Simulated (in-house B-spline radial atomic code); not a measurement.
# Dy¹⁹⁺: a test of the first knot

How far can the first knot be changed before the Dy¹⁹⁺ run goes wrong?

The numbers are computed with in-house B-spline radial atomic code version 1 (Dirac-Coulomb PBE, spherical fractional occupations, Fermi nucleus, basis-set limit), except any that are marked as measured or tabulated.

## (1) Starting point

* element: dysprosium (Z = 66)
* charge: +19
* electrons: 47
* configuration: [Kr] 4d10 4f1
* Hamiltonian: Dirac-Coulomb
* nucleus: Fermi, rms radius 5.222 fm

The outer shells:

[Kr] 4d10 4f1
```
[Kr] core
4d [↑↓][↑↓][↑↓][↑↓][↑↓]
4f [↑ ][  ][  ][  ][  ][  ][  ]
```

The boxes only draw the filling; these runs are spin-restricted and spherical.

A run counts as converged when the orbital gradient is under the tolerance times 66 hartree (or under the basis's noise floor) and the energy moved by less than 1e-8 hartree times the root of its size. Energy differences under 4e-05 hartree are noise.

Settings, as recorded:

```ini
Z = 66
electrons = 47.0
configuration = [Kr] 4d10 4f1
hamiltonian = dirac
method = pbe,pbe
spin_polarised = False
nucleus = fermi
rms_radius = 5.2218
mass_number = 164
atomic_mass = 163.929180819
speed_of_light = 137.035999084
knot_spacing = 0.22
spline_order = 8
gauss_points = 12
box_radius = 3.05
max_iterations = 70
damping = 0.5
damped_steps = 3
diis_vectors = 10
tolerance = 1e-08
start = Thomas-Fermi
```

From the earlier run of the reference: total energy -12038.926795 hartree. Levels, eight at most:

```tsv
orbital	occupation	energy (eV)	<r> (bohr)
3d5/2	6	-1761.72	0.2134
4s1/2	2	-859.15	0.5116
4p1/2	2	-782.52	0.5169
4p3/2	4	-741.02	0.5418
4d3/2	4	-613.59	0.5518
4d5/2	6	-605.41	0.5594
4f5/2	0.428571	-450.40	0.5643
4f7/2	0.571429	-448.70	0.5674
```

## (2) First knot 1.52e-06

Changes to the settings of step 1:

```diff
@@ -15,2 +15,3 @@
 box_radius = 3.05
+first_knot = 1.52e-06
 max_iterations = 70
```

Command:

```bash
$ python run_scf.py task.json out
```

The settings of every run stand in task.json; they run in order.

Results of the run (chosen fields of its result record, rounded):

```text
status: converged
scf [iteration, energy, orbital gradient]:
  - [1, -11993.4111157, 2.22]
  - [2, -12030.9340147, 0.893]
  - [3, -12038.1909321, 0.278]
  - [4, -12038.8651961, 0.0838]
  - [5, -12038.9148258, 0.0323]
  - [6, -12038.9267634, 0.00198]
  - [7, -12038.9267889, 2.3e-05]
  - [8, -12038.9267889, 8.62e-07]
energy [hartree]: {"total": -12038.9267889, "kinetic": 13216.1619297, "nuclear": -28809.5746334, "coulomb": 3800.55140304, "xc": -246.065488298}
orbitals [hartree, bohr; first row names the columns]:
  - ["name", "occ", "eps", "<r>"]
  - ["1s1/2", 2.0, -1987.4226, 0.021119]
  - ["2s1/2", 2.0, -345.86964, 0.089246]
  - ["2p1/2", 2.0, -329.82046, 0.074395]
  - ["2p3/2", 4.0, -300.42729, 0.081458]
  - ["3s1/2", 2.0, -91.21405, 0.23382]
  - ["3p1/2", 2.0, -84.221107, 0.22351]
  - ["3p3/2", 4.0, -78.100541, 0.23673]
  - ["3d3/2", 4.0, -66.075749, 0.20932]
  - ["3d5/2", 6.0, -64.741973, 0.21342]
  - ["4s1/2", 2.0, -31.573167, 0.51156]
  - ["4p1/2", 2.0, -28.757078, 0.51695]
  - ["4p3/2", 4.0, -27.2321, 0.54177]
  - ["4d3/2", 4.0, -22.548898, 0.55182]
  - ["4d5/2", 6.0, -22.248479, 0.55936]
  - ["4f5/2", 0.42857, -16.551989, 0.56426]
  - ["4f7/2", 0.57143, -16.489422, 0.5674]
sum_r [bohr^k]: {"-1": 436.5234, "1": 15.02834, "2": 7.536421}
energy_minus_base [hartree]: 6.02568798e-06
```

It took 1.2 s on 1 thread, shared host.

energy_minus_base is the energy less that of the reference run.

## (3) First knot 1.52e-05

Changes to the settings of step 2:

```diff
@@ -15,3 +15,3 @@
 box_radius = 3.05
-first_knot = 1.52e-06
+first_knot = 1.52e-05
 max_iterations = 70
```

Result record:

```text
status: converged
scf [iteration, energy, orbital gradient]:
  - [1, -11993.4102612, 2.4]
  - [2, -12030.9338271, 0.922]
  - [3, -12038.1909036, 0.274]
  - [4, -12038.8651985, 0.0839]
  - [5, -12038.9148321, 0.0344]
  - [6, -12038.9267702, 0.0021]
  - [7, -12038.9267957, 2.49e-05]
  - [8, -12038.9267957, 9.12e-07]
  - [9, -12038.9267957, 7.33e-08]
energy [hartree]: {"total": -12038.9267957, "kinetic": 13216.1618494, "nuclear": -28809.5744964, "coulomb": 3800.55135066, "xc": -246.065499375}
orbitals [hartree, bohr; first row names the columns]:
  - ["name", "occ", "eps", "<r>"]
  - ["1s1/2", 2.0, -1987.4226, 0.021119]
  - ["2s1/2", 2.0, -345.86965, 0.089246]
  - ["2p1/2", 2.0, -329.82046, 0.074395]
  - ["2p3/2", 4.0, -300.42729, 0.081458]
  - ["3s1/2", 2.0, -91.214051, 0.23382]
  - ["3p1/2", 2.0, -84.221108, 0.22351]
  - ["3p3/2", 4.0, -78.100541, 0.23673]
  - ["3d3/2", 4.0, -66.07575, 0.20932]
  - ["3d5/2", 6.0, -64.741973, 0.21342]
  - ["4s1/2", 2.0, -31.573169, 0.51156]
  - ["4p1/2", 2.0, -28.75708, 0.51695]
  - ["4p3/2", 4.0, -27.232101, 0.54177]
  - ["4d3/2", 4.0, -22.548899, 0.55182]
  - ["4d5/2", 6.0, -22.24848, 0.55937]
  - ["4f5/2", 0.42857, -16.551989, 0.56426]
  - ["4f7/2", 0.57143, -16.489422, 0.5674]
sum_r [bohr^k]: {"-1": 436.5234, "1": 15.02834, "2": 7.536421}
energy_minus_base [hartree]: -7.38526069e-07
```

Wall time 0.57 s (1 thread, shared host).

## (4) First knot 0.000152

Changes to the settings of step 3:

```diff
@@ -15,3 +15,3 @@
 box_radius = 3.05
-first_knot = 1.52e-05
+first_knot = 0.000152
 max_iterations = 70
```

Result record:

```text
status: converged
scf [iteration, energy, orbital gradient]:
  - [1, -11993.4116036, 2.22]
  - [2, -12030.9340584, 0.897]
  - [3, -12038.1909383, 0.276]
  - [4, -12038.8651981, 0.0823]
  - [5, -12038.9148272, 0.0321]
  - [6, -12038.9267647, 0.00202]
  - [7, -12038.9267902, 2.42e-05]
  - [8, -12038.9267902, 8.55e-07]
  - [9, -12038.9267902, 1.09e-08]
energy [hartree]: {"total": -12038.9267902, "kinetic": 13216.1618377, "nuclear": -28809.5744244, "coulomb": 3800.55128058, "xc": -246.065484122}
orbitals [hartree, bohr; first row names the columns]:
  - ["name", "occ", "eps", "<r>"]
  - ["1s1/2", 2.0, -1987.4227, 0.021119]
  - ["2s1/2", 2.0, -345.86965, 0.089246]
  - ["2p1/2", 2.0, -329.82047, 0.074395]
  - ["2p3/2", 4.0, -300.42729, 0.081458]
  - ["3s1/2", 2.0, -91.214054, 0.23382]
  - ["3p1/2", 2.0, -84.22111, 0.22351]
  - ["3p3/2", 4.0, -78.100543, 0.23673]
  - ["3d3/2", 4.0, -66.075753, 0.20932]
  - ["3d5/2", 6.0, -64.741976, 0.21342]
  - ["4s1/2", 2.0, -31.573168, 0.51156]
  - ["4p1/2", 2.0, -28.757079, 0.51695]
  - ["4p3/2", 4.0, -27.2321, 0.54177]
  - ["4d3/2", 4.0, -22.548899, 0.55182]
  - ["4d5/2", 6.0, -22.24848, 0.55937]
  - ["4f5/2", 0.42857, -16.55199, 0.56426]
  - ["4f7/2", 0.57143, -16.489423, 0.5674]
sum_r [bohr^k]: {"-1": 436.5234, "1": 15.02834, "2": 7.536422}
energy_minus_base [hartree]: 4.69255974e-06
```

Wall time 0.41 s (1 thread, shared host).

## (5) First knot 0.00152

Changes to the settings of step 4:

```diff
@@ -15,3 +15,3 @@
 box_radius = 3.05
-first_knot = 0.000152
+first_knot = 0.00152
 max_iterations = 70
```

Result record:

```text
status: converged
scf [iteration, energy, orbital gradient]:
  - [1, -11993.8015036, 2.39]
  - [2, -12031.3233074, 0.925]
  - [3, -12038.5801981, 0.273]
  - [4, -12039.254468, 0.0848]
  - [5, -12039.3040992, 0.0343]
  - [6, -12039.3160368, 0.00208]
  - [7, -12039.3160623, 2.41e-05]
  - [8, -12039.3160623, 9.17e-07]
  - [9, -12039.3160623, 9.74e-09]
energy [hartree]: {"total": -12039.3160623, "kinetic": 13218.32077, "nuclear": -28812.1390353, "coulomb": 3800.57369428, "xc": -246.071491343}
orbitals [hartree, bohr; first row names the columns]:
  - ["name", "occ", "eps", "<r>"]
  - ["1s1/2", 2.0, -1987.5873, 0.021117]
  - ["2s1/2", 2.0, -345.89133, 0.089242]
  - ["2p1/2", 2.0, -329.82054, 0.074395]
  - ["2p3/2", 4.0, -300.42465, 0.081458]
  - ["3s1/2", 2.0, -91.218717, 0.23382]
  - ["3p1/2", 2.0, -84.221105, 0.22351]
  - ["3p3/2", 4.0, -78.099873, 0.23673]
  - ["3d3/2", 4.0, -66.075559, 0.20932]
  - ["3d5/2", 6.0, -64.741789, 0.21342]
  - ["4s1/2", 2.0, -31.574382, 0.51155]
  - ["4p1/2", 2.0, -28.757081, 0.51695]
  - ["4p3/2", 4.0, -27.231931, 0.54177]
  - ["4d3/2", 4.0, -22.548858, 0.55182]
  - ["4d5/2", 6.0, -22.24844, 0.55937]
  - ["4f5/2", 0.42857, -16.551964, 0.56426]
  - ["4f7/2", 0.57143, -16.489398, 0.5674]
sum_r [bohr^k]: {"-1": 436.5573, "1": 15.02832, "2": 7.536405}
energy_minus_base [hartree]: -0.389267402
```

It took 0.3 s on 1 thread, shared host.

## (6) First knot 0.00455

Changes to the settings of step 5:

```diff
@@ -15,3 +15,3 @@
 box_radius = 3.05
-first_knot = 0.00152
+first_knot = 0.00455
 max_iterations = 70
```

Result record:

```text
status: converged
scf [iteration, energy, orbital gradient]:
  - [1, -11994.0125308, 2.39]
  - [2, -12031.5350504, 0.926]
  - [3, -12038.7924412, 0.273]
  - [4, -12039.4667539, 0.085]
  - [5, -12039.5163871, 0.0342]
  - [6, -12039.5283255, 0.00207]
  - [7, -12039.528351, 2.39e-05]
  - [8, -12039.528351, 9.17e-07]
  - [9, -12039.528351, 9.78e-09]
energy [hartree]: {"total": -12039.528351, "kinetic": 13219.3398813, "nuclear": -28813.3353253, "coulomb": 3800.53907138, "xc": -246.071978381}
orbitals [hartree, bohr; first row names the columns]:
  - ["name", "occ", "eps", "<r>"]
  - ["1s1/2", 2.0, -1987.7361, 0.021115]
  - ["2s1/2", 2.0, -345.9124, 0.089238]
  - ["2p1/2", 2.0, -329.82323, 0.074395]
  - ["2p3/2", 4.0, -300.40188, 0.081465]
  - ["3s1/2", 2.0, -91.223458, 0.23381]
  - ["3p1/2", 2.0, -84.22182, 0.22351]
  - ["3p3/2", 4.0, -78.094301, 0.23674]
  - ["3d3/2", 4.0, -66.076075, 0.20932]
  - ["3d5/2", 6.0, -64.742285, 0.21342]
  - ["4s1/2", 2.0, -31.575629, 0.51153]
  - ["4p1/2", 2.0, -28.757273, 0.51694]
  - ["4p3/2", 4.0, -27.230491, 0.54179]
  - ["4d3/2", 4.0, -22.548984, 0.55182]
  - ["4d5/2", 6.0, -22.248562, 0.55936]
  - ["4f5/2", 0.42857, -16.552049, 0.56426]
  - ["4f7/2", 0.57143, -16.489481, 0.5674]
sum_r [bohr^k]: {"-1": 436.5685, "1": 15.0284, "2": 7.53647}
energy_minus_base [hartree]: -0.601556063
```

Run time: 0.26 s. Hardware: 1 thread, shared host.

## (7) First knot 0.0152

Changes to the settings of step 6:

```diff
@@ -15,3 +15,3 @@
 box_radius = 3.05
-first_knot = 0.00455
+first_knot = 0.0152
 max_iterations = 70
```

Result record:

```text
status: converged
scf [iteration, energy, orbital gradient]:
  - [1, -11989.0568737, 2.27]
  - [2, -12026.6160849, 0.9]
  - [3, -12033.8838856, 0.273]
  - [4, -12034.5591793, 0.0822]
  - [5, -12034.6088713, 0.0324]
  - [6, -12034.6208286, 0.00205]
  - [7, -12034.6208543, 2.5e-05]
  - [8, -12034.6208543, 8.49e-07]
  - [9, -12034.6208543, 1.03e-08]
energy [hartree]: {"total": -12034.6208543, "kinetic": 13191.934959, "nuclear": -28780.1022462, "coulomb": 3799.4903929, "xc": -245.943960021}
orbitals [hartree, bohr; first row names the columns]:
  - ["name", "occ", "eps", "<r>"]
  - ["1s1/2", 2.0, -1986.6355, 0.021128]
  - ["2s1/2", 2.0, -345.79201, 0.089266]
  - ["2p1/2", 2.0, -329.8692, 0.074391]
  - ["2p3/2", 4.0, -300.08206, 0.081567]
  - ["3s1/2", 2.0, -91.200897, 0.23386]
  - ["3p1/2", 2.0, -84.234386, 0.22349]
  - ["3p3/2", 4.0, -78.016633, 0.23694]
  - ["3d3/2", 4.0, -66.088722, 0.2093]
  - ["3d5/2", 6.0, -64.754247, 0.2134]
  - ["4s1/2", 2.0, -31.570038, 0.51161]
  - ["4p1/2", 2.0, -28.760621, 0.5169]
  - ["4p3/2", 4.0, -27.210422, 0.54216]
  - ["4d3/2", 4.0, -22.551997, 0.55175]
  - ["4d5/2", 6.0, -22.251396, 0.5593]
  - ["4f5/2", 0.42857, -16.554, 0.56419]
  - ["4f7/2", 0.57143, -16.491401, 0.56733]
sum_r [bohr^k]: {"-1": 436.0832, "1": 15.0304, "2": 7.53787}
energy_minus_base [hartree]: 4.30594066
```

Wall time 0.21 s (1 thread, shared host).

## (8) First knot 0.0455

Changes to the settings of step 7:

```diff
@@ -15,3 +15,3 @@
 box_radius = 3.05
-first_knot = 0.0152
+first_knot = 0.0455
 max_iterations = 70
```

Result record:

```text
status: converged
scf [iteration, energy, orbital gradient]:
  - [1, -11942.5414657, 2.54]
  - [2, -11980.5908314, 0.907]
  - [3, -11987.9959398, 0.274]
  - [4, -11988.6845207, 0.0828]
  - [5, -11988.7350519, 0.0334]
  - [6, -11988.7472631, 0.00206]
  - [7, -11988.7472891, 2.49e-05]
  - [8, -11988.7472891, 8.26e-07]
  - [9, -11988.7472891, 1.04e-08]
energy [hartree]: {"total": -11988.7472891, "kinetic": 12971.3747443, "nuclear": -28501.7862594, "coulomb": 3786.26218631, "xc": -244.597960272}
orbitals [hartree, bohr; first row names the columns]:
  - ["name", "occ", "eps", "<r>"]
  - ["1s1/2", 2.0, -1980.5461, 0.0212]
  - ["2s1/2", 2.0, -345.38979, 0.0894]
  - ["2p1/2", 2.0, -330.39653, 0.074365]
  - ["2p3/2", 4.0, -295.621, 0.082982]
  - ["3s1/2", 2.0, -91.163843, 0.23404]
  - ["3p1/2", 2.0, -84.383652, 0.22334]
  - ["3p3/2", 4.0, -76.948033, 0.23972]
  - ["3d3/2", 4.0, -66.257926, 0.20902]
  - ["3d5/2", 6.0, -64.885748, 0.21325]
  - ["4s1/2", 2.0, -31.56458, 0.5118]
  - ["4p1/2", 2.0, -28.801113, 0.51642]
  - ["4p3/2", 4.0, -26.935335, 0.54719]
  - ["4d3/2", 4.0, -22.592732, 0.55093]
  - ["4d5/2", 6.0, -22.281618, 0.55873]
  - ["4f5/2", 0.42857, -16.580673, 0.5632]
  - ["4f7/2", 0.57143, -16.517596, 0.56635]
sum_r [bohr^k]: {"-1": 431.9812, "1": 15.05737, "2": 7.557346}
energy_minus_base [hartree]: 50.1795058
```

Wall time 0.19 s (1 thread, shared host).

## (9) What each setting did

| run | outcome | iterations | energy less the reference (hartree) |
| --- | --- | --- | --- |
| reference | converged | 9 | 0 |
| first knot 1.52e-06 | converged | 8 | below noise |
| first knot 1.52e-05 | converged | 9 | below noise |
| first knot 0.000152 | converged | 9 | below noise |
| first knot 0.00152 | converged | 9 | -0.389 |
| first knot 0.00455 | converged | 9 | -0.602 |
| first knot 0.0152 | converged | 9 | +4.31 |
| first knot 0.0455 | converged | 9 | +50.2 |

Of 7 changed inputs, 3 gave the reference energy within 4e-05 hartree and 4 converged to another value. The worst converged miss is +50.2 hartree (first knot 0.0455): the first knot lies too far out to describe the region near the nucleus.
